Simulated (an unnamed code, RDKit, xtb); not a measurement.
**C2H7OSi: a search for the lowest isomer**

Given the formula C2H7OSi (odd number of electrons) and nothing else, which arrangement of the atoms is the most stable in the gas at 200 K, and what are its properties?

Plan: many cheap relaxations first (GFN2-xTB), then density-functional screening, relaxation at B3LYP/6-31G*, vibrations and a final energy. The numbers are computed, not measured.

5 further runs of the same task are left out: 5 set aside as unsound or not needed.

### Step 1. Candidates

All bonding patterns within simple valence rules are listed by program: one Lewis structure each, at most two rings and one unusual centre or charged pair. O–O, O–halogen and N–halogen bonds and N–N–N chains are not drawn. That gives 36 candidates.

c011 CC[SiH]O; c102 COC[SiH2]; c120 [CH2]OC[SiH3]; c122 OC[CH][SiH3]; c128 C[SiH2][CH]O; c169 C[CH][SiH-][OH2+]; c186 C[CH][OH+][SiH2-]; c223 C[SiH2]C[O]; c224 OCC[SiH2]; c273 [CH2][SiH-][OH+]C; c301 C[C](O)[SiH3]; c326 [CH2][OH+][SiH-]C; c363 [CH2][SiH2]CO; c366 [CH2][SiH](C)O; c373 [CH2][C@H](O)[SiH3]; c467 [O]CC[SiH3]; c471 CCO[SiH2]; c530 C[SiH](C)[O]; c531 [CH2]C[SiH2]O; c572 C[SiH]CO; c593 O[CH]C[SiH3]; c608 C[C@H](O)[SiH2]; c622 C[CH]O[SiH3]; c670 [CH2]C[SiH-][OH2+]; c682 [CH2][Si-](C)[OH2+]; c720 [CH2][SiH2]OC; c734 [CH2]O[SiH2]C; c762 C[C@H]([O])[SiH3]; c783 [CH2]CO[SiH3]; c791 CC[SiH2][O]; c793 CO[SiH]C; c814 CO[CH][SiH3]; c831 C[CH][SiH2]O; c837 [CH2][O+](C)[SiH2-]; c955 [CH2]C[OH+][SiH2-]; c958 C[Si](C)O.

Candidates are built by distance geometry, with a force field where one applies, in up to four conformers (letters a to d). 1 start with atoms placed at random is added, to find patterns that the rules miss.

### Step 2. Cheap relaxation of all starts

All 66 starts are relaxed the same way. One of them, c791a (enumerated, embedded by distance geometry and UFF), in full:

File start.xyz:

```xyz
11
c791a
C     -1.501429    -0.117554     0.824918
C     -0.910994     1.135608     0.131345
O     -0.971585     4.084727     0.133235
Si    -1.678868     2.684419     0.905580
H     -2.574997    -0.187266     0.670321
H     -1.284322    -0.132618     1.921596
H     -1.046321    -1.000918     0.354730
H      0.215116     1.159060     0.283677
H     -1.152028     1.095884    -0.902338
H     -3.129895     2.671513     0.729424
H     -1.403661     2.724959     2.342623
```

Command:

```bash
$ xtb start.xyz --gfn 2 --opt --uhf 1
```

The log of the run (excerpt; [...] marks lines left out):

```text
* xtb version 6.7.1
[...]
          :  # basis functions                  29          :
[...]
          :  # electrons                        25          :
[...]
          :  Hamiltonian                  GFN2-xTB          :
[...]
          :  net charge                          0          :
          :  unpaired electrons                  1          :
[...]
   *** convergence criteria satisfied after 15 iterations ***
[...]
   *** GEOMETRY OPTIMIZATION CONVERGED AFTER 10 ITERATIONS ***
[...]
   *** convergence criteria satisfied after 3 iterations ***
[...]
         ::                     SUMMARY                     ::
         :::::::::::::::::::::::::::::::::::::::::::::::::::::
         :: total energy             -13.624352740628 Eh    ::
         :: gradient norm              0.000541428690 Eh/a0 ::
         :: HOMO-LUMO gap              6.008872180794 eV    ::
         ::.................................................::
         :: SCC energy               -13.782951156199 Eh    ::
         :: -> isotropic ES            0.037028852721 Eh    ::
         :: -> anisotropic ES          0.010983667208 Eh    ::
         :: -> anisotropic XC         -0.007180834167 Eh    ::
         :: -> dispersion             -0.005434721455 Eh    ::
         :: repulsion energy           0.158598415571 Eh    ::
         :: add. restraining           0.000000000000 Eh    ::
         :: total charge               0.000000000000 e     ::
         :::::::::::::::::::::::::::::::::::::::::::::::::::::
[...]
        13        1.0000           -0.3816868             -10.3862 (HOMO)
        14                         -0.1608649              -4.3774 (LUMO)
[...]
     #   Z          covCN         q      C6AA      α(0)
     1   6          3.757    -0.106    22.573     6.774
     2   6          3.646    -0.074    22.273     6.782
     3   8          0.771    -0.404    21.796     6.257
     4  14          3.429     0.472   105.210    20.067
     5   1          0.925     0.056     2.252     2.347
     6   1          0.925     0.055     2.253     2.347
     7   1          0.924     0.072     2.065     2.247
     8   1          0.926     0.046     2.365     2.405
     9   1          0.926     0.046     2.366     2.405
    10   1          0.917    -0.082     4.970     3.487
    11   1          0.917    -0.082     4.973     3.488
[...]
     #   Z sym  total        # sym  WBO       # sym  WBO       # sym  WBO
 ---------------------------------------------------------------------------
     1   6      3.994 --     2      1.104     6      0.981     5      0.981
                             7      0.928
     2   6      3.710 --     1      1.104     8      0.998     9      0.998
                             4      0.401     3      0.128
     3   8      2.278 --     4      2.028     2      0.128
     4  14      4.119 --     3      2.028    11      0.863    10      0.863
                             2      0.401
     5   1      0.997 --     1      0.981
     6   1      0.997 --     1      0.981
     7   1      0.993 --     1      0.928
     8   1      0.998 --     2      0.998
     9   1      0.998 --     2      0.998
    10   1      0.992 --     4      0.863
[...]
molecular dipole:
                 x           y           z       tot (Debye)
 q only:       -0.300      -1.317       0.363
   full:       -0.385      -1.922       0.472       5.125
molecular quadrupole (traceless):
[...]
          | TOTAL ENERGY              -13.624352740628 Eh   |
          | GRADIENT NORM               0.000541428690 Eh/α |
          | HOMO-LUMO GAP               6.008872180794 eV   |
           -------------------------------------------------
[...]
```

### Step 3. The minima found

66 of the 66 relaxations converged; 6 ended on a minimum already found. 60 distinct structures remain, the lowest 22 here:

```csv
label,start,SMILES after,spin,energy (kcal/mol),note
c471a,drawn,CCO[SiH2],doublet,0.0,
c762a,drawn,C[CH]O[SiH3],doublet,1.2,bonds changed
c622a,drawn,C[CH]O[SiH3],doublet,2.3,
c791a,drawn,[CH3][CH2][SiH2][O] ‡,doublet,3.2,
c670a,drawn,CC[SiH]O,doublet,5.4,bonds changed
c011b,drawn,CC[SiH]O,doublet,5.8,
c793b,drawn,CO[SiH]C,doublet,8.4,
c793a,drawn,CO[SiH]C,doublet,8.7,
c958a,drawn,C[Si](C)O,doublet,9.6,
c831a,drawn,C[CH][SiH2]O,doublet,10.0,
c530a,drawn,[CH3][SiH]([CH3])[O] ‡,doublet,11.1,
c734a,drawn,[CH2]O[SiH2]C,doublet,14.2,
c531a,drawn,[CH2]C[SiH2]O,doublet,14.7,
c783a,drawn,[CH2]CO[SiH3],doublet,14.8,
c734b,drawn,[CH2]O[SiH2]C,doublet,14.8,
c531b,drawn,[CH2]C[SiH2]O,doublet,15.1,
c531c,drawn,[CH2]C[SiH2]O,doublet,15.7,
c720a,drawn,[CH2][SiH2]OC,doublet,20.0,
c720b,drawn,[CH2][SiH2]OC,doublet,20.2,
c366a,drawn,[CH2][SiH](C)O,doublet,21.6,
c955b,drawn,[CH2][CH2].[OH][SiH2] ‡,doublet,30.9,fell apart
c301b,drawn,C[C](O)[SiH3],doublet,34.5,
```

‡ marks the bonded skeleton alone, with all bonds drawn single: no Lewis structure was assigned that passes a check against the bond lengths.

GFN2-xTB has no spin polarisation, so it can't rank spin states and is rough for open shells.

### Step 4. Single points on the low minima

A choice of the minima (the low ones first, few conformers of a pattern, up to a cap) and the lowest that fell apart get a single point at r2SCAN-D4/def2-SVP on the tight-binding geometry, and one at HF/STO-3G for comparison. Within 40 kcal/mol but not screened, among others: c531c, c720a, c720b, c366a, c301b, c301a, c186b, c224a, c224b, c814b and 1 more. The first, c471a:

File input.yaml:

```yaml
crystal:
  periodic: [false, false, false]
  atoms:
    - {symbol: C, position_ang: [-1.175657, -0.374782, 1.070190]}
    - {symbol: C, position_ang: [-0.964290, 1.091734, 0.735441]}
    - {symbol: O, position_ang: [-2.213788, 1.721105, 0.581113]}
    - {symbol: Si, position_ang: [-2.538690, 3.268200, 0.238353]}
    - {symbol: H, position_ang: [-1.730453, -0.860188, 0.271347]}
    - {symbol: H, position_ang: [-1.745419, -0.465344, 1.991502]}
    - {symbol: H, position_ang: [-0.216600, -0.871695, 1.192156]}
    - {symbol: H, position_ang: [-0.389880, 1.192345, -0.193931]}
    - {symbol: H, position_ang: [-0.403183, 1.589174, 1.536228]}
    - {symbol: H, position_ang: [-2.056524, 3.663498, -1.079442]}
    - {symbol: H, position_ang: [-2.088477, 4.180078, 1.282728]}
basis:
  gaussian: {orbitals: def2-SVP}
magnetization: {spin_polarized: true, initial_magnetization: 1}
hamiltonian: {xc: r2scan, dispersion: d4}
scf: {lower_state_search: "off"}
```

Command:

```bash
$ dft run input.yaml --threads 2 --pin off --max-ram 4350MiB --events-out events.jsonl --progress --plain --runs-dir runs
```

The log of the run (excerpt; [...] marks lines left out):

```text
Warning: RAYON_NUM_THREADS=2 ignored (pool sized by the plan → 2); use --threads N
Functional definition: r2SCAN
  name "r2SCAN"
[...]
1061 factors; their error is unknown
[...]
mean field -12103.07673489 eV, -444.7798662472 hartree, gradient 7.0e-6 eV, S^2 0.752664; 0 other end points of the search recorded, 0 dependent functions left out
reference -12103.07674704 eV, -444.7798666935 hartree; 21, 20 occupied and 74, 75 virtual orbitals, 1061 factors
Total energy: -12103.12558572 eV, -444.7816614820 hartree
Checks for a lower state left out: stability, starts, cluster_reference, orbital_swaps, neighbouring_geometries, increment
```

Wall time 2.8 s (2 threads of Arm Neoverse V1, shared host).

Relative energies in kcal/mol, each column from its lowest structure that stays in one piece:

```
label                   SMILES     spin  GFN2-xTB  HF/STO-3G  r2SCAN-D4/def2-SVP
c958a                C[Si](C)O  doublet       9.6        0.0                 0.0
c011b                 CC[SiH]O  doublet       5.8       13.4                13.4
c670a                 CC[SiH]O  doublet       5.4       15.8                15.3
c831a             C[CH][SiH2]O  doublet      10.0       14.4                18.5
c793b                 CO[SiH]C  doublet       8.4       10.4                20.6
c531a            [CH2]C[SiH2]O  doublet      14.7       20.2                22.0
c793a                 CO[SiH]C  doublet       8.7       12.3                22.9
c531b            [CH2]C[SiH2]O  doublet      15.1       20.3                23.0
c734a            [CH2]O[SiH2]C  doublet      14.2        9.4                26.9
c734b            [CH2]O[SiH2]C  doublet      14.8       10.4                27.8
c471a                CCO[SiH2]  doublet       0.0       21.6                29.3
c762a             C[CH]O[SiH3]  doublet       1.2       17.6                33.4
c622a             C[CH]O[SiH3]  doublet       2.3       17.6                34.3
c530a   [CH3][SiH]([CH3])[O] ‡  doublet      11.1       14.6                38.0
c783a            [CH2]CO[SiH3]  doublet      14.8       27.7                41.8
c791a    [CH3][CH2][SiH2][O] ‡  doublet       3.2       29.8                44.8
c955b  [CH2][CH2].[OH][SiH2] ‡  doublet      30.9       79.4                50.8
```

‡ marks the bonded skeleton alone, with all bonds drawn single: no Lewis structure was assigned that passes a check against the bond lengths.

Measured from c958a, GFN2-xTB misplaces c791a by 51 kcal/mol against r2SCAN-D4/def2-SVP, so minima dropped on its energies alone could hide the lowest isomer.

### Step 5. Refinement at B3LYP/6-31G*

4 candidates are relaxed at B3LYP/6-31G* (chosen among the lowest in one piece). The first, c958a:

File input.yaml:

```yaml
crystal:
  periodic: [false, false, false]
  atoms:
    - symbol: C
      position_ang: [-2.129110, 0.087421, 1.486644]
    - symbol: C
      position_ang: [-0.142248, 2.412737, 0.622552]
    - symbol: O
      position_ang: [-2.355751, 1.722369, -0.917410]
    - symbol: Si
      position_ang: [-1.940648, 1.804504, 0.674619]
    - symbol: H
      position_ang: [-3.163590, -0.244306, 1.500103]
    - symbol: H
      position_ang: [-1.774417, 0.094499, 2.511968]
    - symbol: H
      position_ang: [-1.549603, -0.655632, 0.939271]
    - symbol: H
      position_ang: [0.475086, 1.714253, 0.060000]
    - symbol: H
      position_ang: [-0.070431, 3.380671, 0.138388]
    - symbol: H
      position_ang: [0.272618, 2.503139, 1.621299]
    - symbol: H
      position_ang: [-3.139067, 1.275155, -1.224106]
basis:
  gaussian: {orbitals: 6-31G_st_-spherical.json}
magnetization: {spin_polarized: true, initial_magnetization: 1}
hamiltonian: {xc: {name: B3LYP}}
relax: {f_tol: 0.003}
```

The basis set 6-31G* is read from a file made from the Basis Set Exchange's data (not shown).

Command:

```bash
$ dft run input.yaml --threads 2 --pin off --max-ram 4350MiB --events-out events.jsonl --progress --plain --runs-dir runs
```

The log of the run (excerpt; [...] marks lines left out):

```text
Warning: RAYON_NUM_THREADS=2 ignored (pool sized by the plan → 2); use --threads N
[...]
Functional definition: B3LYP
  name "B3LYP"
[...]
876 factors; integrals over basis functions are off by at most 4.0e-4 eV
[...]
mean field -12112.96025031 eV, -445.1430787394 hartree, gradient 7.2e-5 eV, S^2 0.751152; 0 other end points of the search recorded, 0 dependent functions left out
[...]
reference -12112.96046199 eV, -445.1430865187 hartree; 21, 20 occupied and 53, 54 virtual orbitals, 876 factors
relax step   1: F+E_penalty+E_count = -12112.96025031 eV  Δ(F+E_penalty+E_count) = +0.000e0 eV  max|allowed force component| = 9.342e-1 eV/Å  Δτ_max = 0.0000 Å  (28 SCF iters, accepted)
[...]
relax step   4: F+E_penalty+E_count = -12113.01752587 eV  Δ(F+E_penalty+E_count) = -6.543e-3 eV  max|allowed force component| = 1.108e-1 eV/Å  Δτ_max = 0.0723 Å  (30 SCF iters, accepted)
[...]
Atom 1 at    -0.153582     2.379911     0.631859 Å, force     0.001226     0.000409    -0.000762 eV/Å
Atom 2 at    -2.361165     1.686471    -1.013053 Å, force    -0.001019    -0.001148    -0.000556 eV/Å
Atom 3 at    -1.947577     1.785185     0.617704 Å, force     0.000716     0.000899     0.001072 eV/Å
Atom 4 at    -3.116485    -0.293724     1.464097 Å, force    -0.000561    -0.000277    -0.000010 eV/Å
Atom 5 at    -1.787970     0.182349     2.530001 Å, force    -0.000063     0.000126    -0.000186 eV/Å
Atom 6 at    -1.439558    -0.643876     0.995307 Å, force     0.000004     0.000203    -0.000366 eV/Å
Atom 7 at     0.487658     1.667489     0.095479 Å, force    -0.000507     0.000244    -0.000028 eV/Å
Atom 8 at    -0.055074     3.355388     0.145083 Å, force     0.000246     0.000268     0.000235 eV/Å
Atom 9 at     0.219906     2.471037     1.658046 Å, force    -0.000411    -0.000173     0.000286 eV/Å
Atom 10 at    -3.271012     1.409446    -1.191300 Å, force     0.000320     0.000353    -0.000560 eV/Å
Dipole moment:    -0.134303    -0.176541     0.122733 e Å
```

Run time: 35 s. Hardware: 2 threads of Arm Neoverse V1, shared host.

Energy change by step (eV): 0.0000, -0.0366, -0.0507, -0.0573, -0.0525, -0.0602, -0.0607, -0.0609, -0.0609, -0.0610, -0.0608, -0.0610.

After the run. Bond lengths: C1–Si4 1.903 Å, C2–Si4 1.890 Å, O3–Si4 1.685 Å, C1–H5 1.096 Å, C1–H6 1.097 Å, C1–H7 1.099 Å, C2–H8 1.098 Å, C2–H9 1.095 Å, C2–H10 1.096 Å, O3–H11 0.968 Å. Some angles: C1–Si4–C2 110.4°, C1–Si4–O3 111.6°, C2–Si4–O3 105.0°, Si4–C1–H5 112.3°, Si4–C1–H6 110.0°, Si4–C1–H7 110.6°, Si4–C2–H8 110.3°, Si4–C2–H9 111.3°, Si4–C2–H10 110.9°, Si4–O3–H11 115.2°.

### Step 6. After refinement

```
label     spin  r2SCAN-D4/def2-SVP (kcal/mol)  B3LYP/6-31G*, relaxed (kcal/mol)  time
c958a  doublet                            0.0                               0.0  35 s
c670a  doublet                           15.3                              11.7  80 s
c011b  doublet                           13.4                              11.8  25 s
c831a  doublet                           18.5                              17.1  92 s
```

c958a: Bond lengths: C1–Si4 1.903 Å, C2–Si4 1.890 Å, O3–Si4 1.685 Å, C1–H5 1.096 Å, C1–H6 1.097 Å, C1–H7 1.099 Å, C2–H8 1.098 Å, C2–H9 1.095 Å, C2–H10 1.096 Å, O3–H11 0.968 Å. Some angles: C1–Si4–C2 110.4°, C1–Si4–O3 111.6°, C2–Si4–O3 105.0°, Si4–C1–H5 112.3°, Si4–C1–H6 110.0°, Si4–C1–H7 110.6°, Si4–C2–H8 110.3°, Si4–C2–H9 111.3°, Si4–C2–H10 110.9°, Si4–O3–H11 115.2°.

c670a: Bond lengths: C1–C2 1.537 Å, C2–Si4 1.894 Å, O3–Si4 1.681 Å, C1–H5 1.096 Å, C1–H6 1.097 Å, C2–H7 1.099 Å, C2–H8 1.100 Å, Si4–H9 1.508 Å, O3–H10 0.967 Å, C1–H11 1.095 Å. Some angles: C1–C2–Si4 115.1°, C2–Si4–O3 106.2°, C1–C2–H7 110.6°, C1–C2–H8 110.1°, Si4–C2–H7 107.7°, Si4–C2–H8 106.8°, C2–C1–H5 111.4°, C2–C1–H6 111.3°, C2–C1–H11 111.1°, C2–Si4–H9 109.4°.

c011b: Bond lengths: C1–C2 1.541 Å, C2–Si4 1.906 Å, O3–Si4 1.682 Å, C1–H5 1.098 Å, C1–H6 1.095 Å, C1–H7 1.096 Å, C2–H8 1.098 Å, C2–H9 1.099 Å, Si4–H10 1.496 Å, O3–H11 0.968 Å. Some angles: C1–C2–Si4 113.4°, C2–Si4–O3 112.8°, C1–C2–H8 110.3°, C1–C2–H9 110.4°, Si4–C2–H8 109.5°, Si4–C2–H9 107.0°, C2–C1–H5 111.2°, C2–C1–H6 111.3°, C2–C1–H7 111.3°, C2–Si4–H10 109.3°.

c831a: Bond lengths: C1–C2 1.499 Å, C2–Si4 1.854 Å, O3–Si4 1.677 Å, C1–H5 1.101 Å, C1–H6 1.102 Å, C1–H7 1.095 Å, C2–H8 1.092 Å, Si4–H9 1.493 Å, Si4–H10 1.485 Å, O3–H11 0.968 Å. Some angles: C1–C2–Si4 125.2°, C2–Si4–O3 114.4°, C1–C2–H8 115.2°, Si4–C2–H8 119.7°, C2–C1–H5 111.3°, C2–C1–H6 111.3°, C2–C1–H7 112.7°, C2–Si4–H9 107.5°, C2–Si4–H10 110.2°, O3–Si4–H9 111.1°.

### Step 7. Are they minima? Harmonic frequencies

The lowest few in one piece go on as finalists (c831a drops out). Harmonic vibrations at B3LYP/6-31G* test each finalist and give the zero-point energy and the thermal terms. The first, c958a:

File input.yaml:

```yaml
crystal:
  periodic: [false, false, false]
  atoms:
    - {symbol: C, position_ang: [-2.092302, 0.095132, 1.480106]}
    - {symbol: C, position_ang: [-0.153582, 2.379911, 0.631859]}
    - {symbol: O, position_ang: [-2.361165, 1.686471, -1.013053]}
    - {symbol: Si, position_ang: [-1.947577, 1.785185, 0.617704]}
    - {symbol: H, position_ang: [-3.116485, -0.293724, 1.464097]}
    - {symbol: H, position_ang: [-1.787970, 0.182349, 2.530001]}
    - {symbol: H, position_ang: [-1.439558, -0.643876, 0.995307]}
    - {symbol: H, position_ang: [0.487658, 1.667489, 0.095479]}
    - {symbol: H, position_ang: [-0.055074, 3.355388, 0.145083]}
    - {symbol: H, position_ang: [0.219906, 2.471037, 1.658046]}
    - {symbol: H, position_ang: [-3.271012, 1.409446, -1.191300]}
basis:
  gaussian: {orbitals: 6-31G_st_-spherical.json}
magnetization: {spin_polarized: true, initial_magnetization: 1}
hamiltonian: {xc: {name: B3LYP}}
scf: {lower_state_search: "off"}
phonons: {}
```

The basis set 6-31G* is read from a file made from the Basis Set Exchange's data (not shown).

Command:

```bash
$ dft run input.yaml --threads 2 --pin off --max-ram 4350MiB --events-out events.jsonl --progress --plain --runs-dir runs
```

The log of the run (excerpt; [...] marks lines left out):

```text
Warning: RAYON_NUM_THREADS=2 ignored (pool sized by the plan → 2); use --threads N
[... 2 set-up lines as earlier in the session ...]
[...]
878 factors; integrals over basis functions are off by at most 4.1e-4 eV
[...]
mean field -12113.02121306 eV, -445.1453190793 hartree, gradient 1.6e-6 eV, S^2 0.751169; 0 other end points of the search recorded, 0 dependent functions left out
[...]
reference -12113.02142571 eV, -445.1453268942 hartree; 21, 20 occupied and 53, 54 virtual orbitals, 878 factors
[...]
878 factors; integrals over basis functions are off by at most 4.1e-4 eV
mean field -12113.02105699 eV, -445.1453133439 hartree, gradient 2.8e-6 eV, S^2 0.751169; 0 other end points of the search recorded, 0 dependent functions left out
[...]
reference -12113.02126964 eV, -445.1453211586 hartree; 21, 20 occupied and 53, 54 virtual orbitals, 878 factors
[...]
878 factors; integrals over basis functions are off by at most 4.1e-4 eV
[...]
Atom 5 at    -1.787970     0.182349     2.530001 Å, force    -0.000105     0.000112    -0.000168 eV/Å
Atom 6 at    -1.439558    -0.643876     0.995307 Å, force    -0.000008     0.000209    -0.000364 eV/Å
Atom 7 at     0.487658     1.667489     0.095479 Å, force    -0.000509     0.000251    -0.000031 eV/Å
Atom 8 at    -0.055074     3.355388     0.145083 Å, force     0.000250     0.000281     0.000243 eV/Å
Atom 9 at     0.219906     2.471037     1.658046 Å, force    -0.000392    -0.000149     0.000285 eV/Å
Atom 10 at    -3.271012     1.409446    -1.191300 Å, force     0.000312     0.000346    -0.000548 eV/Å
Dipole moment:    -0.134304    -0.176539     0.122735 e Å
Vibrations: 125.81 147.45 192.11 229.14 254.41 289.03 610.22 681.68 726.65 756.64 786.97 859.65 886.10 911.74 1308.86 1319.68 1482.31 1487.82 1489.52 1500.94 3030.08 3037.67 3105.53 3112.19 3122.17 3135.56 3795.32 cm⁻¹, zero-point energy 2.379581 eV
Checks for a lower state left out: stability, starts, cluster_reference, orbital_swaps, neighbouring_geometries, increment
```

Wall time 1.8 min (2 threads of Arm Neoverse V1, shared host).

### Step 8. Thermal terms of the finalists

At 200 K and 1 atm, ideal gas, rigid rotor and harmonic oscillator:

```
label     SMILES     spin  point group  lowest mode (cm⁻¹)  zero-point (kcal/mol)  G − E (kcal/mol)
c958a  C[Si](C)O  doublet           C1                 126                   54.9              43.0
c670a   CC[SiH]O  doublet           C1                  72                   54.8              42.9
c011b   CC[SiH]O  doublet           C1                  76                   54.9              43.0
```

Chiral structures get −RT ln 2 for their mirror image.

[end of part 1 of 2]
